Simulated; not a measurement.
# NbRh: one candidate structure

Where does NbRh go from the start given, hexagonal BN type (P6_3/mmc, No. 194)?

Program: an electronic-structure code. Level of theory: DFT PBE, scalar-relativistic, plane waves, PAW. These are calculated values, not measurements.

## (1) The structure to begin with

It takes space group P6_3/mmc (No. 194, hexagonal). The conventional cell has a = 3.169 Å, b = 3.169 Å, c = 8.430 Å, α = 90.00°, β = 90.00°, γ = 120.00°. Around Nb (site symmetry -6m2) lie 3 Rh at 1.83 Å. Rh (site symmetry -6m2) is surrounded by 3 Nb at 1.83 Å.

As a file:

```
Nb Rh
1.0
     3.16899    0.00000    0.00000
    -1.58450    2.74443    0.00000
     0.00000    0.00000    8.43026
Nb Rh
2 2
Direct
  0.33333 0.66667 0.25000
  0.66667 0.33333 0.75000
  0.33333 0.66667 0.75000
  0.66667 0.33333 0.25000
```

## (2) Probe: one point at the start

input.yaml reads:

```yaml
crystal:
  lattice:
    - [3.1689943594, 0.0, 0.0]
    - [-1.5844971798, 2.7444296197, 0.0]
    - [0.0, 0.0, 8.4302616461]
  atoms:
    - { symbol: Nb, position: [0.3333333333, 0.6666666667, 0.25] }
    - { symbol: Nb, position: [0.6666666667, 0.3333333333, 0.75] }
    - { symbol: Rh, position: [0.3333333333, 0.6666666667, 0.75] }
    - { symbol: Rh, position: [0.6666666667, 0.3333333333, 0.25] }
basis:
  ecutwfc: 420
kpoints:
  mp_grid: { grid: [6, 6, 2] }
hamiltonian:
  xc: pbe
scf:
  occupations: { method: gaussian, width: 0.1 }
  lower_state_search: "off"
output:
  forces: true
  stress: true
  eigenvalues: true
```

Launch:

```console
> dft run input.yaml --threads 1 --pin off --max-ram 2560MiB --backend cpu --events-out ev --progress --plain --runs-dir out
```

The program printed (excerpt; [...] marks lines left out):

```text
Warning: RAYON_NUM_THREADS=1 ignored (pool sized by the plan → 1); use --threads N
[...]
Pseudopotentials: kind: paw
Pseudopotential: Nb, paw, valence charge 13, recommended cutoff 420 eV (normal), Nb.paw
Pseudopotential: Rh, paw, valence charge 17, recommended cutoff 420 eV (normal), Rh.paw
Functional definition: PBE
[...]
Crystal: 4 atoms, lattice volume = 73.319 Å³
Basis set: ecut = 420 eV, 1421 PW (Γ), exchange–correlation on 48×48×120 points (8 copies of the dense FFT grid, shifted against one another)
Bands: 36, of which v1, the nominal top of the filled ones, is band 30 counted from 1 (29 counted from 0)
Symmetry: 24 space group operations
Space group: P63/mmc (ITA 194), of the structure as read, at distance tolerance 4.2e-5 Å
[...]
SCF converged after 7 iterations
Free energy (F): -21873.508642 eV
[...]
E sigma→0 (E₀):  -21873.501741 eV
Entropy (-TS):   -0.013801 eV (-3.450 meV/atom)
Fermi energy:    17.614244 eV
[...]
--- Forces (eV/Å), atoms counted from 1 ---
  atom   1  Nb     0.00000000     0.00000000     0.00000000
  atom   2  Nb    -0.00000000    -0.00000000     0.00000000
  atom   3  Rh     0.00000000     0.00000000     0.00000000
  atom   4  Rh    -0.00000000    -0.00000000     0.00000000
[...]
--- Stress (GPa, compression-positive) ---
      329.158911      -0.000000       0.000000
       -0.000000     329.158911       0.000000
        0.000000       0.000000      -5.873218
  P = ⅓ Tr σ = 217.4815 GPa (2174.815 kbar)
--- Band table (eV; the first three rows and the last of 14) ---
[...]
```

Wall time 2.1 s (1 thread of Arm Neoverse V2, shared host); peak memory 0.34 GiB.

Read-out: pressure 217.5 GPa, largest force 0.00 eV/Å, gap on this mesh none (metal). With stress or forces this large, a rough relaxation on a coarse mesh goes ahead of the careful one.

(Continued in part 2 of 4.)
